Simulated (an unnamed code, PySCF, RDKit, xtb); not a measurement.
# Which structure has the formula C3HNNa?

Only the formula C3HNNa is given (odd number of electrons). Aim: find the structure of lowest free energy at 298.15 K, then its properties.

Plan: many cheap relaxations first (GFN2-xTB), then density-functional screening, relaxation at B3LYP-D3(BJ)/6-311G**, vibrations and a final energy. The numbers are computed, not measured.

6 further runs of the same task are left out: 6 set aside as unsound or not needed.

## (1) Possible bonding patterns

All bonding patterns within simple valence rules are listed by program: one Lewis structure each, at most two rings and one unusual centre or charged pair. O–O, O–halogen and N–halogen bonds and N–N–N chains are not drawn. That gives 35 candidates.

c002 N#C/C=[C]/[Na]; c009 [Na][C]1C2=N[C@H]12; c015 [Na][C@]12[CH]C1=N2; c071 [Na]/[C]=C1C=N\1; c083 N#C/[C]=[CH]\[Na]; c098 C#C/N=[C]/[Na]; c114 [CH]=C1N=[C]1[Na]; c135 [Na][C@@H]1C2=[C]N21; c174 [Na]/[CH]=C1[C]=N/1; c203 [Na]/[C]=C1C=N/1; c327 [N]=c1c[c]1[Na]; c352 [C]#C[C](=N)[Na]; c436 [CH]=NC#[C][Na]; c448 [N]=CC#[C][Na]; c459 [Na]/[CH]=C1[C]=N\1; c506 N=C=C=[C][Na]; c511 [CH]=C=C=[N][Na]; c574 [Na][C]1=C2N[C]12; c579 [C]#C/C=[N]/[Na]; c580 [Na][N]=c1[c]c1; c611 N=c1[c][c]1[Na]; c647 N#C/[C]=[CH]/[Na]; c695 N#C/C=[C]\[Na]; c704 [Na][C@@H]1[C]2N=C21; c708 [CH]=[C]([Na])C#N; c710 [Na][N]1C2=[C][C@@H]21; c711 [Na][C]1=C[C]=N1; c719 [C]#C/C=[N]\[Na]; c745 C#C[C](=[N])[Na]; c746 [Na][C]1=C2[CH]N12; c751 [C]#C/N=[CH]/[Na]; c771 [Na][C@]12[C]=C1N2; c802 C#C/N=[C]\[Na]; c950 [C]#C/N=[CH]\[Na]; c983 [Na][C]1=[C]C=N1.

Candidates are built by distance geometry, with a force field where one applies, in up to four conformers (letters a to d). 16 starts with atoms placed at random are added, to find patterns that the rules miss.

## (2) Search with GFN2-xTB

All 86 starts are relaxed the same way. One of them, c130 (atoms placed at random), in full:

Contents of start.xyz:

```xyz
6
c130
C     -0.837920    -1.167300    -0.697320
C     -0.229310     0.534440    -0.574260
C      0.254760    -1.166570     0.385950
N      0.039380     0.211910     0.666590
Na     1.834820    -0.478490    -0.790120
H      0.410070    -2.036910     0.692560
```

Started as:

```console
$ xtb start.xyz --gfn 2 --opt --uhf 1
```

Log (excerpt; [...] marks lines left out):

```text
* xtb version 6.7.1
[...]
          :  # basis functions                  21          :
[...]
          :  # electrons                        19          :
[...]
          :  Hamiltonian                  GFN2-xTB          :
[...]
          :  net charge                          0          :
          :  unpaired electrons                  1          :
[...]
   *** convergence criteria satisfied after 18 iterations ***
[...]
   *** GEOMETRY OPTIMIZATION CONVERGED AFTER 28 ITERATIONS ***
[...]
   *** convergence criteria satisfied after 3 iterations ***
[...]
         ::                     SUMMARY                     ::
         :::::::::::::::::::::::::::::::::::::::::::::::::::::
         :: total energy              -9.856872936273 Eh    ::
         :: gradient norm              0.000195447623 Eh/a0 ::
         :: HOMO-LUMO gap              0.824009297137 eV    ::
         ::.................................................::
         :: SCC energy                -9.976896964518 Eh    ::
         :: -> isotropic ES            0.051564923869 Eh    ::
         :: -> anisotropic ES          0.003619475002 Eh    ::
         :: -> anisotropic XC          0.006918599672 Eh    ::
         :: -> dispersion             -0.002781695748 Eh    ::
         :: repulsion energy           0.120024028245 Eh    ::
         :: add. restraining           0.000000000000 Eh    ::
         :: total charge               0.000000000000 e     ::
         :::::::::::::::::::::::::::::::::::::::::::::::::::::
[...]
        10        1.0000           -0.2852187              -7.7612 (HOMO)
        11        0.0000           -0.2549369              -6.9372 (LUMO)
[...]
          | TOTAL ENERGY               -9.856872936273 Eh   |
          | GRADIENT NORM               0.000195447623 Eh/α |
          | HOMO-LUMO GAP               0.824009297137 eV   |
           -------------------------------------------------
[...]
```

## (3) What the search left

86 of the 86 relaxations converged; 56 ended on a minimum already found. 30 distinct structures remain, the lowest 22 here:

```
label             start                 SMILES after     spin  energy (kcal/mol)           note
c745b             drawn          [CH][C][C][N][Na] ‡  doublet                0.0  bonds changed
c708a             drawn      [C]1[CH][Na]2[N][C]12 ‡  doublet                0.2  bonds changed
c647b             drawn         [CH][C][C][N].[Na] ‡  doublet                3.1  loosely bound
c327b             drawn    [CH]1[C]2[Na]3[N][C]123 ‡  doublet               15.3  bonds changed
c695b  drawn and random      [C]1[CH][C]2[N][Na]12 ‡  doublet               18.9  bonds changed
 c219  random and drawn      [C]1[CH][Na]2[C][N]12 ‡  doublet               19.0               
c098a             drawn               C#C/N=[C]/[Na]  doublet               20.8               
c352b             drawn                N=C=C=[C][Na]  doublet               25.4  bonds changed
 c855  random and drawn      [C]1[C]2[CH][N][Na]12 ‡  doublet               27.6               
c002a             drawn               N#C/C=[C]/[Na]  doublet               28.1               
c580b             drawn              [Na][N]=c1[c]c1  doublet               30.2               
c950b             drawn      [C]1[C]2[N][CH][Na]12 ‡  doublet               31.7  bonds changed
c436b             drawn              [CH]=NC#[C][Na]  doublet               32.9               
c448b             drawn               [N]=CC#[C][Na]  doublet               35.3               
 c034  random and drawn    [C]1[N]2[Na]3[CH][C]123 ‡  doublet               36.7               
c459b             drawn    [CH]1[Na]2[C]3[N][C]132 ‡  doublet               38.5  bonds changed
c611a             drawn    [C]1[C]2[Na]3[NH][C]123 ‡  doublet               39.2  bonds changed
c611b             drawn      [NH][C]1[C]2[Na][C]12 ‡  doublet               39.5  bonds changed
 c263            random        [C]1[CH][N][C][Na]1 ‡  doublet               41.6               
c114a             drawn      [CH][C]1[C]2[Na][N]12 ‡  doublet               41.7  bonds changed
c711a             drawn  [CH]1[C]23[N]4[Na]2[C]143 ‡  doublet               43.9  bonds changed
 c130            random  [C]12[CH]3[N]4[Na]1[C]234 ‡  doublet               47.9
```

‡ marks the bonded skeleton alone, with all bonds drawn single: no Lewis structure was assigned that passes a check against the bond lengths.

GFN2-xTB has no spin polarisation, so it can't rank spin states and is rough for open shells.

## (4) Second filter: single points

A choice of the minima (the low ones first, few conformers of a pattern, up to a cap) and the lowest that fell apart get a single point at r2SCAN-D4/def2-SVP on the tight-binding geometry, and one at HF/STO-3G for comparison. Within 40 kcal/mol but not screened, among others: c611a, c611b. The first, c745b:

Contents of input.yaml:

```yaml
crystal:
  periodic: [false, false, false]
  atoms:
    - symbol: C
      position_ang: [-3.066095, -2.879241, 2.350073]
    - symbol: C
      position_ang: [-1.915434, -2.677279, 1.971912]
    - symbol: C
      position_ang: [-0.580162, -2.627272, 1.911057]
    - symbol: N
      position_ang: [0.567947, -2.497224, 1.684469]
    - symbol: Na
      position_ang: [2.282701, -1.851753, 0.419783]
    - symbol: H
      position_ang: [-4.116137, -2.895100, 2.351204]
basis:
  gaussian:
    orbitals: def2-SVP
magnetization:
  spin_polarized: true
  initial_magnetization: 1
hamiltonian:
  xc: {name: r2SCAN}
  dispersion: d4
scf:
  lower_state_search: "off"
```

Started as:

```console
$ dft run input.yaml --threads 2 --pin off --max-ram 4350MiB --events-out events.jsonl --progress --plain --runs-dir runs
```

Log (excerpt; [...] marks lines left out):

```text
Warning: RAYON_NUM_THREADS=2 ignored (pool sized by the plan → 2); use --threads N
Functional definition: r2SCAN
  name "r2SCAN"
[...]
879 factors; their error is unknown
[...]
mean field -9021.73311174 eV, -331.5425767060 hartree, gradient 4.4e-6 eV, S^2 0.755335; 0 other end points of the search recorded, 0 dependent functions left out
reference -9021.73314583 eV, -331.5425779590 hartree; 19, 18 occupied and 57, 58 virtual orbitals, 879 factors
Total energy: -9021.76038676 eV, -331.5435790445 hartree
Checks for a lower state left out: stability, starts, cluster_reference, orbital_swaps, neighbouring_geometries, increment
```

Run time: 2.8 s. Hardware: 2 threads of Arm Neoverse V1, shared host.

Relative energies in kcal/mol, each column from its lowest structure that stays in one piece:

```
label                     SMILES     spin  GFN2-xTB  HF/STO-3G  r2SCAN-D4/def2-SVP
c708a    [C]1[CH][Na]2[N][C]12 ‡  doublet       0.2       23.8                 0.0
c745b        [CH][C][C][N][Na] ‡  doublet       0.0       30.1                 2.1
c695b    [C]1[CH][C]2[N][Na]12 ‡  doublet      18.9        0.0                 8.6
c647b       [CH][C][C][N].[Na] ‡  doublet       3.1       59.9                 9.4
c002a             N#C/C=[C]/[Na]  doublet      28.1        2.8                12.5
c327b  [CH]1[C]2[Na]3[N][C]123 ‡  doublet      15.3       25.4                19.1
c352b              N=C=C=[C][Na]  doublet      25.4       37.8                22.0
c448b             [N]=CC#[C][Na]  doublet      35.3        5.3                27.0
 c219    [C]1[CH][Na]2[C][N]12 ‡  doublet      19.0       61.1                27.3
c098a             C#C/N=[C]/[Na]  doublet      20.8       74.0                28.6
 c855    [C]1[C]2[CH][N][Na]12 ‡  doublet      27.6       12.6                29.9
c580b            [Na][N]=c1[c]c1  doublet      30.2       42.3                30.2
c436b            [CH]=NC#[C][Na]  doublet      32.9       53.6                38.5
 c034  [C]1[N]2[Na]3[CH][C]123 ‡  doublet      36.7       49.2                41.5
c459b  [CH]1[Na]2[C]3[N][C]132 ‡  doublet      38.5       54.9                42.0
c950b    [C]1[C]2[N][CH][Na]12 ‡  doublet      31.7       63.7                43.7
```

‡ marks the bonded skeleton alone, with all bonds drawn single: no Lewis structure was assigned that passes a check against the bond lengths.

Measured from c708a, GFN2-xTB misplaces c002a by 15 kcal/mol against r2SCAN-D4/def2-SVP, so minima dropped on its energies alone could hide the lowest isomer.

## (5) Patterns that tight binding lost

Some ordinary bonding patterns rearranged or fell apart under GFN2-xTB. Their starts are relaxed at r2SCAN-D4/def2-SVP instead (label ending in r). The first, c009ar:

Contents of input.yaml:

```yaml
crystal:
  periodic: [false, false, false]
  atoms:
    - symbol: C
      position_ang: [-1.761807, -3.181904, 1.927260]
    - symbol: C
      position_ang: [-0.346847, -2.857162, 1.264871]
    - symbol: C
      position_ang: [-0.916148, -2.332587, 2.344476]
    - symbol: N
      position_ang: [-0.208768, -3.459254, 2.549071]
    - symbol: Na
      position_ang: [-3.361462, -2.185874, 0.755194]
    - symbol: H
      position_ang: [-0.414739, -1.303533, 2.182336]
basis:
  gaussian:
    orbitals: def2-SVP
magnetization:
  spin_polarized: true
  initial_magnetization: 1
hamiltonian:
  xc: {name: r2SCAN}
  dispersion: d4
relax:
  f_tol: 0.01
```

Started as:

```console
$ dft run input.yaml --threads 2 --pin off --max-ram 4350MiB --events-out events.jsonl --progress --plain --runs-dir runs
```

Log (excerpt; [...] marks lines left out):

```text
Warning: RAYON_NUM_THREADS=2 ignored (pool sized by the plan → 2); use --threads N
[...]
[... 2 set-up lines as earlier in the session ...]
[...]
879 factors; their error is unknown
[...]
mean field -9014.68721940 eV, -331.2836449384 hartree, gradient 7.7e-5 eV, S^2 0.760704; 3 other end points of the search recorded, 0 dependent functions left out
[...]
reference -9014.68724558 eV, -331.2836459007 hartree; 19, 18 occupied and 57, 58 virtual orbitals, 879 factors
[...]
Atom 1 at    -0.941027    -2.650764     1.004704 Å, force    -0.004824     0.001676    -0.001594 eV/Å
Atom 2 at    -0.612607    -2.132549     2.475721 Å, force     0.000746     0.003288     0.004361 eV/Å
Atom 3 at    -0.466241    -3.491067     2.015885 Å, force    -0.001740    -0.003702     0.001956 eV/Å
Atom 4 at    -3.142554    -3.120195     0.373581 Å, force     0.000190     0.000169    -0.000335 eV/Å
Atom 5 at     0.089226    -1.393855     2.856170 Å, force    -0.002259    -0.000255    -0.001105 eV/Å
Dipole moment:    -1.158848    -0.029407    -0.801951 e Å
```

Run time: 72 s. Hardware: 2 threads of Arm Neoverse V1, shared host.

Energies at r2SCAN-D4/def2-SVP after that relaxation, from the lowest structure of the screen (which was not relaxed at this level):

```
 label                       SMILES     spin  energy (kcal/mol)
c009ar    [N]1[CH]2[C]3[Na][C]132 ‡  doublet               84.4
c015ar  [C]12[CH]3[N]4[Na]1[C]234 ‡  doublet               84.2
```

‡ marks the bonded skeleton alone, with all bonds drawn single: no Lewis structure was assigned that passes a check against the bond lengths.

(Continued in part 2 of 3.)
